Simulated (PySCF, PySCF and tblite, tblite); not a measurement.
# C7H11N: a path driven as rotation about a bond, and NMR exchange

Aim: the barrier and rate of rotation about a bond in C7H11N (`CC=C=C(C)/C=N/C`), and what it does to NMR lines.

Programs: PySCF 2.14.0 with density-fitted response routines of our own, and tblite 0.8.0. All values are computed, except where a source is named. Atoms count from 0 throughout.

### Step 1. The starting structure

19 atoms, charge 0, multiplicity 1; geometry from: force field or distance geometry start.

Bonds of the start (Å): C0–C1 1.50, C0–H10 1.08, C0–H8 1.09, C0–H9 1.10, C1–C2 1.28, C1–H11 1.09, C2–C3 1.32, C3–C4 1.48, C3–C5 1.49, C4–H12 1.09, C4–H13 1.10, C4–H14 1.10, C5–H15 1.11, C5–N6 1.29, C7–H16 1.10, C7–H17 1.11, C7–H18 1.10, N6–C7 1.46.

### Step 2. GFN2-xTB relaxation, start minimum

What the job is given:

```
{"job": {"xc": "GFN2-xTB", "basis": "xTB", "kind": "relax"}, "charge": 0, "multiplicity": 1}
C      3.041800    -1.445100     0.316100
C      2.266900    -0.295400     0.892500
C      1.195100     0.205300     0.399700
C      0.101200     0.729800    -0.122100
C      0.054900     1.999600    -0.879000
C     -1.181800    -0.008500     0.074800
N     -2.303500     0.413600    -0.390900
C     -3.412400    -0.473900    -0.065700
H      2.561200    -1.832400    -0.588100
H      3.096900    -2.258500     1.048200
H      4.045400    -1.125300     0.060400
H      2.669100     0.136000     1.813400
H     -0.317800     1.827200    -1.892300
H      1.053400     2.455600    -0.969900
H     -0.605500     2.734400    -0.393600
H     -1.103700    -0.948800     0.665400
H     -3.560000    -0.564900     1.015500
H     -3.272000    -1.478700    -0.504400
H     -4.339000    -0.060800    -0.487600
```

Started as:

```console
OMP_NUM_THREADS=1 python ens_run.py task.json out
```

The driver reads the study from task.json and runs its stages one after another.

Log:

```text
step      E/eV     max force
  0    -637.46049    1.822
  1    -637.52244    2.071
  2    -637.55286    1.006
  3    -637.56680    0.459
  4    -637.57445    0.235
  5    -637.58307    0.289
  6    -637.59127    0.227
  7    -637.59622    0.152
  8    -637.60059    0.142
  9    -637.60505    0.238
 10    -637.61004    0.288
 11    -637.61442    0.219
 12    -637.61766    0.134
 13    -637.62023    0.131
 14    -637.62290    0.169
 15    -637.62541    0.156
 16    -637.62731    0.090
 17    -637.62885    0.093
 18    -637.63057    0.125
 19    -637.63266    0.128
 20    -637.63480    0.130
 21    -637.63654    0.097
 22    -637.63786    0.112
 23    -637.63902    0.118
 24    -637.64019    0.085
 25    -637.64130    0.089
 26    -637.64232    0.076
 27    -637.64339    0.085
 28    -637.64453    0.084
 29    -637.64560    0.067
 30    -637.64640    0.054
 31    -637.64696    0.048
 32    -637.64739    0.045
 33    -637.64778    0.047
 34    -637.64821    0.052
 35    -637.64876    0.057
 36    -637.64951    0.071
 37    -637.65048    0.077
 38    -637.65160    0.100
 39    -637.65275    0.095
 40    -637.65393    0.083
 41    -637.65528    0.089
 42    -637.65690    0.097
 43    -637.65872    0.112
 44    -637.66050    0.096
 45    -637.66205    0.087
 46    -637.66331    0.102
 47    -637.66444    0.091
 48    -637.66554    0.084
 49    -637.66651    0.065
 50    -637.66728    0.061
 51    -637.66788    0.065
 52    -637.66838    0.069
 53    -637.66893    0.071
 54    -637.66958    0.058
 55    -637.67059    0.055
 56    -637.67110    0.057
 57    -637.67236    0.073
 58    -637.67385    0.086
 59    -637.67576    0.100
 60    -637.67765    0.108
 61    -637.67938    0.140
 62    -637.68150    0.134
 63    -637.68397    0.122
 64    -637.68751    0.305
 65    -637.68887    0.180
 66    -637.69020    0.109
 67    -637.69385    0.123
 68    -637.69544    0.323
 69    -637.69760    0.164
 70    -637.69906    0.097
 71    -637.70006    0.107
 72    -637.70155    0.096
 73    -637.70343    0.095
 74    -637.70560    0.104
 75    -637.70755    0.122
 76    -637.70868    0.219
 77    -637.71186    0.157
 78    -637.71459    0.104
 79    -637.71700    0.083
 80    -637.71843    0.076
 81    -637.71988    0.080
 82    -637.72112    0.065
 83    -637.72172    0.095
 84    -637.72256    0.057
 85    -637.72298    0.032
 86    -637.72336    0.044
 87    -637.72348    0.036
 88    -637.72368    0.029
 89    -637.72381    0.026
 90    -637.72397    0.024
 91    -637.72414    0.028
 92    -637.72437    0.035
 93    -637.72472    0.046
 94    -637.72522    0.053
 95    -637.72576    0.054
 96    -637.72619    0.043
 97    -637.72650    0.043
 98    -637.72681    0.041
 99    -637.72714    0.035
100    -637.72737    0.028
101    -637.72750    0.024
102    -637.72758    0.035
103    -637.72768    0.023
104    -637.72780    0.016
105    -637.72787    0.012
106    -637.72791    0.014
107    -637.72795    0.015
108    -637.72800    0.013
109    -637.72804    0.016
110    -637.72808    0.022
111    -637.72814    0.026
112    -637.72823    0.027
113    -637.72836    0.026
114    -637.72856    0.033
115    -637.72881    0.033
116    -637.72913    0.039
117    -637.72946    0.033
118    -637.72974    0.034
119    -637.72991    0.022
120    -637.73000    0.013
121    -637.73006    0.014
122    -637.73011    0.013
123    -637.73015    0.013
124    -637.73018    0.013
125    -637.73022    0.009
126    -637.73024    0.008
127    -637.73025    0.008
128    -637.73026    0.005
129    -637.73026    0.005
130    -637.73026    0.005
131    -637.73027    0.006
132    -637.73027    0.009
133    -637.73028    0.007
134    -637.73029    0.005
135    -637.73029    0.006
136    -637.73030    0.006
137    -637.73031    0.006
138    -637.73032    0.007
139    -637.73033    0.006
140    -637.73033    0.006
141    -637.73034    0.005
142    -637.73035    0.005
143    -637.73035    0.005
144    -637.73036    0.006
145    -637.73036    0.005
146    -637.73037    0.004
147    -637.73037    0.004
148    -637.73037    0.004
149    -637.73038    0.004
150    -637.73038    0.003
151    -637.73038    0.003
152    -637.73038    0.003
153    -637.73038    0.003
154    -637.73039    0.003
```

Hardware: 1 thread of Arm Neoverse V2, shared host.

Relaxing gained 0.270 eV and moved the atoms by 0.43 Å on average (rms).

### Step 3. Relaxed scan, rotation

What the job is given:

```
{"job": {"xc": "GFN2-xTB", "basis": "xTB", "coordinate": [["t", [3, 5, 6, 7], 0.5], ["t", [15, 5, 6, 7], 0.5]], "kind": "drive"}, "charge": 0, "multiplicity": 1}
C      3.170315    -1.308738     0.359912
C      2.273604    -0.279390     0.982543
C      1.178596     0.161300     0.449387
C      0.071564     0.594734    -0.103402
C      0.036080     1.786586    -1.017475
C     -1.189474    -0.077077     0.166696
N     -2.264977     0.320037    -0.360303
C     -3.491717    -0.352030    -0.086857
H      2.776882    -1.634939    -0.599139
H      3.260057    -2.171465     1.019407
H      4.166594    -0.893052     0.212430
H      2.596490     0.100256     1.945675
H     -0.418268     1.501581    -1.963487
H      1.036465     2.174152    -1.190713
H     -0.584085     2.563451    -0.575344
H     -1.139454    -0.942008     0.848135
H     -3.385642    -1.206275     0.598199
H     -3.912154    -0.697470    -1.033089
H     -4.190679     0.369598     0.339961
```

Log:

```text
point  coordinate     E/eV
  0    103.800     -637.66774
  1    117.800     -637.49565
  2    131.900     -637.21311
  3    147.300     -636.86402
  4    164.900     -636.75498
  5    180.000     -636.76004
  6    195.100     -636.75815
  7    211.700     -636.81475
  8    227.200     -637.08771
  9    241.600     -637.30246
 10    255.700     -637.42911
 11    269.900     -637.47088
```

Hardware: 1 thread of Arm Neoverse V2, shared host.

The highest point is number 4, 21.0 kcal/mol above the first.

### Step 4. Nudged elastic band, leg 1

Changed since step 3:

```diff
@@ -1,2 +1,2 @@
-{"job": {"xc": "GFN2-xTB", "basis": "xTB", "coordinate": [["t", [3, 5, 6, 7], 0.5], ["t", [15, 5, 6, 7], 0.5]], "kind": "drive"}, "charge": 0, "multiplicity": 1}
+{"job": {"xc": "GFN2-xTB", "basis": "xTB", "kind": "neb"}, "charge": 0, "multiplicity": 1}
 C      3.170315    -1.308738     0.359912
```

Log:

```text
image   E - E0 / eV
  0       0.0000
  1       0.0219
  2       0.0451
  3       0.2151
  4      10.1540
  5       1.1173
  6       0.2416
```

The run did not converge, so its numbers are no properties of the molecule.

### Step 5. Saddle search, leg 1

What the job is given:

```
{"job": {"xc": "GFN2-xTB", "basis": "xTB", "kind": "saddle"}, "charge": 0, "multiplicity": 1}
C      3.449433    -1.132704     0.266293
C      2.389748    -0.317615     0.945913
C      1.234362    -0.006340     0.444706
C      0.042779     0.291707    -0.000100
C     -0.245038     1.516423    -0.822419
C     -1.116479    -0.567402     0.330289
N     -2.274980    -0.286670     0.014441
C     -3.589985     0.053487    -0.236990
H      3.149680    -1.408399    -0.741141
H      3.647376    -2.039894     0.837249
H      4.376701    -0.561835     0.216689
H      2.650401     0.039859     1.936374
H     -0.670550     1.218170    -1.779764
H      0.659544     2.093816    -0.994527
H     -0.975993     2.138221    -0.308266
H     -0.859791    -1.493714     0.878333
H     -4.315154    -0.542641     0.345771
H     -3.788857    -0.113875    -1.299025
H     -3.763198     1.119406    -0.033827
```

Log:

```text
step      E/eV     max force
  0    -636.75498   0.1863
  1    -636.75923   0.0863
  2    -636.76030   0.1973
  3    -636.76063   0.0369
  4    -636.76202   0.0383
  5    -636.76295   0.0443
  6    -636.76360   0.0365
  7    -636.76397   0.0685
  8    -636.76376   0.0547
  9    -636.76374   0.0958
 10    -636.76427   0.0323
 11    -636.76446   0.0170
 12    -636.76448   0.0067
 13    -636.76449   0.0117
 14    -636.76450   0.0014
lowest wavenumbers (cm-1): -423.6 52.4 69.0 85.8 103.5 142.0
```

Hardware: 1 thread of Arm Neoverse V2, shared host.

Point group C1; 1 imaginary mode, 424i cm⁻¹, carried by N6, C7. Steps downhill from it reached both ends.

At the saddle the angle C5–N6–C7 (179°) is nearly straight.

### Step 6. Shieldings, start: revPBE/pcSseg-1 in tetrahydrofuran

What the job is given:

```
{"job": {"kind": "nmr", "xc": "revPBE", "basis": "pcSseg-1", "solvent": "tetrahydrofuran", "pop": false}, "charge": 0, "multiplicity": 1}
C      3.170315    -1.308738     0.359912
C      2.273604    -0.279390     0.982543
C      1.178596     0.161300     0.449387
C      0.071564     0.594734    -0.103402
C      0.036080     1.786586    -1.017475
C     -1.189474    -0.077077     0.166696
N     -2.264977     0.320037    -0.360303
C     -3.491717    -0.352030    -0.086857
H      2.776882    -1.634939    -0.599139
H      3.260057    -2.171465     1.019407
H      4.166594    -0.893052     0.212430
H      2.596490     0.100256     1.945675
H     -0.418268     1.501581    -1.963487
H      1.036465     2.174152    -1.190713
H     -0.584085     2.563451    -0.575344
H     -1.139454    -0.942008     0.848135
H     -3.385642    -1.206275     0.598199
H     -3.912154    -0.697470    -1.033089
H     -4.190679     0.369598     0.339961
```

Log:

```text
coarse grid: 15488 points
cycle   1  E = -327.7755408524  dE =  7.518e-01  |g| = 5.802e-01  |ddm| = 4.129e+00
cycle   2  E = -327.6865682603  dE =  8.897e-02  |g| = 8.349e-01  |ddm| = 1.619e+00
cycle   3  E = -327.8561451023  dE = -1.696e-01  |g| = 2.449e-01  |ddm| = 1.022e+00
cycle   4  E = -327.8695949276  dE = -1.345e-02  |g| = 5.631e-02  |ddm| = 2.428e-01
cycle   5  E = -327.8702987916  dE = -7.039e-04  |g| = 1.982e-02  |ddm| = 7.203e-02
cycle   6  E = -327.8703821622  dE = -8.337e-05  |g| = 7.937e-03  |ddm| = 2.175e-02
cycle   7  E = -327.8703960170  dE = -1.385e-05  |g| = 2.564e-03  |ddm| = 7.830e-03
cycle   8  E = -327.8703977651  dE = -1.748e-06  |g| = 2.539e-04  |ddm| = 2.744e-03
final grid: 148544 points
cycle   9  E = -327.9223937540  dE = -5.902e-05  |g| = 1.301e-02  |ddm| = 9.003e-02
cycle  10  E = -327.9223548102  dE =  3.894e-05  |g| = 1.805e-02  |ddm| = 3.057e-02
cycle  11  E = -327.9224349510  dE = -8.014e-05  |g| = 3.977e-03  |ddm| = 1.795e-02
cycle  12  E = -327.9224388839  dE = -3.933e-06  |g| = 5.147e-04  |ddm| = 3.809e-03
cycle  13  E = -327.9224389377  dE = -5.378e-08  |g| = 1.804e-04  |ddm| = 6.091e-04
cycle  14  E = -327.9224389448  dE = -7.142e-09  |g| = 6.230e-05  |ddm| = 2.190e-04
cycle  15  E = -327.9224389456  dE = -7.667e-10  |g| = 2.840e-05  |ddm| = 7.045e-05
converged SCF energy = -327.9224389456

GIAO shielding tensors (ppm)
atom      isotropic    diamagn.    paramagn.     s11        s22        s33       span
  0 C      164.135     248.933     -84.798    155.064    157.620    179.722     24.658
  1 C       90.846     263.728    -172.882      9.327    106.976    156.237    146.910
  2 C      -35.767     258.670    -294.437    -49.336    -48.712     -9.253     40.083
  3 C       76.192     263.155    -186.963     11.216     71.082    146.278    135.061
  4 C      164.231     245.327     -81.095    157.091    159.885    175.719     18.628
  5 C       22.003     254.819    -232.815    -63.880     39.209     90.681    154.561
  6 N      -89.108     328.011    -417.119   -429.581    -97.060    259.317    688.897
  7 C      130.495     246.193    -115.697    104.908    112.715    173.863     68.956
  8 H       30.004      32.047      -2.043     26.577     29.475     33.961      7.383
  9 H       29.717      28.709       1.008     25.830     27.612     35.708      9.878
 10 H       29.740      27.461       2.280     25.884     27.602     35.735      9.851
 11 H       25.928      32.201      -6.273     23.167     27.097     27.520      4.352
 12 H       29.643      30.582      -0.939     25.764     28.059     35.105      9.341
 13 H       30.105      30.589      -0.483     26.075     29.404     34.837      8.762
 14 H       29.751      29.696       0.055     26.061     27.719     35.473      9.412
 15 H       23.664      34.897     -11.233     22.758     23.421     24.813      2.055
 16 H       28.387      29.570      -1.183     26.362     26.815     31.983      5.621
 17 H       27.651      27.831      -0.180     24.718     26.540     31.694      6.976
 18 H       27.648      27.249       0.399     24.678     26.534     31.731      7.053
```

Wall time 18 s (1 thread of Arm Neoverse V2, shared host); peak memory 0.88 GiB.

In short: HOMO -5.64 eV, LUMO -1.64 eV; dipole 2.02 D.

### Step 7. Shieldings, saddle of leg 1: revPBE/pcSseg-1 in tetrahydrofuran

What the job is given:

```
{"job": {"kind": "nmr", "xc": "revPBE", "basis": "pcSseg-1", "solvent": "tetrahydrofuran", "pop": false}, "charge": 0, "multiplicity": 1}
C      3.371061    -1.175538     0.192145
C      2.416885    -0.307108     0.958123
C      1.249491     0.059056     0.526686
C      0.052918     0.368824     0.104162
C     -0.243322     1.600536    -0.703716
C     -1.099070    -0.504250     0.426120
N     -2.252765    -0.281848     0.051593
C     -3.548213    -0.025423    -0.354536
H      2.944227    -1.468171    -0.763640
H      3.601641    -2.072370     0.766785
H      4.304189    -0.640890     0.015209
H      2.765032     0.029981     1.928030
H     -0.732397     1.317147    -1.634386
H      0.667083     2.150192    -0.927781
H     -0.924032     2.246016    -0.150338
H     -0.838386    -1.393752     1.029452
H     -4.291580    -0.420028     0.356379
H     -3.704498    -0.531755    -1.310618
H     -3.738264     1.049380    -0.509669
```

Log:

```text
coarse grid: 15488 points
cycle   1  E = -327.7286155558  dE =  8.347e-01  |g| = 5.955e-01  |ddm| = 4.123e+00
cycle   2  E = -327.6278963618  dE =  1.007e-01  |g| = 8.781e-01  |ddm| = 1.763e+00
cycle   3  E = -327.8112043370  dE = -1.833e-01  |g| = 2.558e-01  |ddm| = 1.223e+00
cycle   4  E = -327.8260334482  dE = -1.483e-02  |g| = 4.917e-02  |ddm| = 3.055e-01
cycle   5  E = -327.8265431417  dE = -5.097e-04  |g| = 2.125e-02  |ddm| = 7.003e-02
cycle   6  E = -327.8266423033  dE = -9.916e-05  |g| = 8.076e-03  |ddm| = 2.261e-02
cycle   7  E = -327.8266568775  dE = -1.457e-05  |g| = 2.384e-03  |ddm| = 7.962e-03
cycle   8  E = -327.8266583744  dE = -1.497e-06  |g| = 2.819e-04  |ddm| = 2.652e-03
final grid: 148544 points
cycle   9  E = -327.8787711920  dE = -6.222e-05  |g| = 1.297e-02  |ddm| = 1.025e-01
cycle  10  E = -327.8787357836  dE =  3.541e-05  |g| = 1.755e-02  |ddm| = 3.250e-02
cycle  11  E = -327.8788147941  dE = -7.901e-05  |g| = 2.761e-03  |ddm| = 1.850e-02
cycle  12  E = -327.8788166234  dE = -1.829e-06  |g| = 5.674e-04  |ddm| = 3.354e-03
cycle  13  E = -327.8788166912  dE = -6.784e-08  |g| = 1.738e-04  |ddm| = 7.527e-04
cycle  14  E = -327.8788166984  dE = -7.148e-09  |g| = 4.238e-05  |ddm| = 2.488e-04
cycle  15  E = -327.8788166986  dE = -2.385e-10  |g| = 2.957e-05  |ddm| = 7.236e-05
converged SCF energy = -327.8788166986

GIAO shielding tensors (ppm)
atom      isotropic    diamagn.    paramagn.     s11        s22        s33       span
  0 C      163.559     248.752     -85.193    153.542    157.160    179.977     26.435
  1 C       90.823     263.468    -172.645     10.006    106.129    156.334    146.328
  2 C      -40.071     258.743    -298.814    -54.536    -45.676    -20.000     34.535
  3 C       76.961     265.357    -188.396     12.197     83.938    134.749    122.552
  4 C      165.134     246.730     -81.596    157.311    160.409    177.682     20.370
  5 C       43.001     251.351    -208.350    -11.021     37.554    102.470    113.491
  6 N     -159.863     336.671    -496.533   -767.844    -69.396    357.653   1125.497
  7 C      142.300     243.522    -101.222    126.280    137.334    163.286     37.006
  8 H       30.006      31.991      -1.984     26.617     29.390     34.012      7.394
  9 H       29.701      28.283       1.418     25.846     27.659     35.597      9.751
 10 H       29.720      27.535       2.185     25.903     27.663     35.594      9.691
 11 H       25.943      32.164      -6.221     23.236     27.085     27.506      4.269
 12 H       30.079      31.748      -1.669     26.695     28.517     35.026      8.331
 13 H       30.280      31.116      -0.836     26.368     29.451     35.022      8.655
 14 H       30.171      30.673      -0.502     26.884     28.129     35.501      8.617
 15 H       22.418      32.321      -9.903     19.032     21.512     26.711      7.680
 16 H       26.126      25.633       0.493     21.599     25.615     31.165      9.566
 17 H       26.230      27.711      -1.481     24.113     25.135     29.442      5.329
 18 H       25.976      28.409      -2.433     20.687     27.030     30.211      9.524
```

It took 18 s on 1 thread of Arm Neoverse V2, shared host; peak memory 0.81 GiB.

In short: HOMO -4.06 eV, LUMO -1.47 eV; dipole 0.66 D.

### Step 8. Shieldings, end: revPBE/pcSseg-1 in tetrahydrofuran

What the job is given:

```
{"job": {"kind": "nmr", "xc": "revPBE", "basis": "pcSseg-1", "solvent": "tetrahydrofuran", "pop": false}, "charge": 0, "multiplicity": 1}
C      3.287646    -1.095784     0.260984
C      2.299081    -0.170565     0.907295
C      1.097663     0.040094     0.471921
C     -0.128467     0.225457     0.041602
C     -0.422256     1.312154    -0.959839
C     -1.157926    -0.685463     0.567884
N     -2.414657    -0.727144     0.478154
C     -3.247303     0.213246    -0.211230
H      2.856168    -1.572754    -0.615071
H      3.593266    -1.865069     0.969391
H      4.176791    -0.541277    -0.037880
H      2.650122     0.342920     1.795397
H     -1.029332     0.927926    -1.776235
H      0.510684     1.695876    -1.368911
H     -0.951448     2.140597    -0.490215
H     -0.732512    -1.495511     1.158334
H     -4.262243     0.069455     0.164091
H     -3.253836    -0.000693    -1.282925
H     -2.961417     1.257212    -0.064847
```

Log:

```text
coarse grid: 15488 points
cycle   1  E = -327.7636968322  dE =  7.412e-01  |g| = 5.804e-01  |ddm| = 4.106e+00
cycle   2  E = -327.6805025520  dE =  8.319e-02  |g| = 8.252e-01  |ddm| = 1.827e+00
cycle   3  E = -327.8423855257  dE = -1.619e-01  |g| = 2.485e-01  |ddm| = 1.209e+00
cycle   4  E = -327.8560465648  dE = -1.366e-02  |g| = 6.463e-02  |ddm| = 3.080e-01
cycle   5  E = -327.8570068125  dE = -9.602e-04  |g| = 1.857e-02  |ddm| = 9.905e-02
cycle   6  E = -327.8570741040  dE = -6.729e-05  |g| = 9.009e-03  |ddm| = 2.257e-02
cycle   7  E = -327.8570924945  dE = -1.839e-05  |g| = 2.790e-03  |ddm| = 9.833e-03
cycle   8  E = -327.8570945636  dE = -2.069e-06  |g| = 3.095e-04  |ddm| = 2.861e-03
final grid: 148544 points
cycle   9  E = -327.9093750963  dE = -6.436e-05  |g| = 1.303e-02  |ddm| = 7.946e-02
cycle  10  E = -327.9093377947  dE =  3.730e-05  |g| = 1.787e-02  |ddm| = 2.927e-02
cycle  11  E = -327.9094175124  dE = -7.972e-05  |g| = 3.122e-03  |ddm| = 1.759e-02
cycle  12  E = -327.9094199547  dE = -2.442e-06  |g| = 6.972e-04  |ddm| = 3.774e-03
cycle  13  E = -327.9094200595  dE = -1.048e-07  |g| = 1.765e-04  |ddm| = 1.015e-03
cycle  14  E = -327.9094200667  dE = -7.208e-09  |g| = 3.980e-05  |ddm| = 2.445e-04
cycle  15  E = -327.9094200669  dE = -2.326e-10  |g| = 2.552e-05  |ddm| = 6.108e-05
converged SCF energy = -327.9094200669

GIAO shielding tensors (ppm)
atom      isotropic    diamagn.    paramagn.     s11        s22        s33       span
  0 C      164.403     248.676     -84.273    155.086    158.406    179.717     24.632
  1 C       92.415     263.149    -170.735     13.635    107.572    156.038    142.403
  2 C      -40.897     261.050    -301.947    -55.473    -51.712    -15.507     39.966
  3 C       78.815     264.067    -185.252     17.728     77.866    140.851    123.123
  4 C      162.519     247.920     -85.401    151.379    162.453    173.725     22.346
  5 C       23.602     250.874    -227.272    -69.012     36.961    102.858    171.870
  6 N      -90.916     327.814    -418.730   -434.928   -101.939    264.119    699.048
  7 C      141.018     248.325    -107.307    124.549    128.849    169.656     45.108
  8 H       30.007      31.878      -1.872     26.538     29.382     34.100      7.562
  9 H       29.737      28.043       1.694     25.879     27.634     35.697      9.818
 10 H       29.762      27.699       2.063     25.910     27.654     35.721      9.811
 11 H       26.032      32.213      -6.181     23.155     27.140     27.799      4.644
 12 H       29.399      31.771      -2.372     25.518     28.661     34.016      8.498
 13 H       29.939      31.242      -1.303     25.668     29.331     34.817      9.148
 14 H       29.268      30.354      -1.087     25.937     27.788     34.078      8.141
 15 H       23.854      32.963      -9.109     20.445     23.987     27.129      6.684
 16 H       27.629      27.604       0.024     24.144     27.329     31.413      7.269
 17 H       27.875      30.036      -2.161     24.401     27.849     31.374      6.973
 18 H       27.668      31.202      -3.534     23.071     29.351     30.584      7.513
```

It took 19 s on 1 thread of Arm Neoverse V2, shared host; peak memory 0.8 GiB.

In short: HOMO -5.24 eV, LUMO -1.71 eV; dipole 3.09 D.

[end of part 1 of 2]
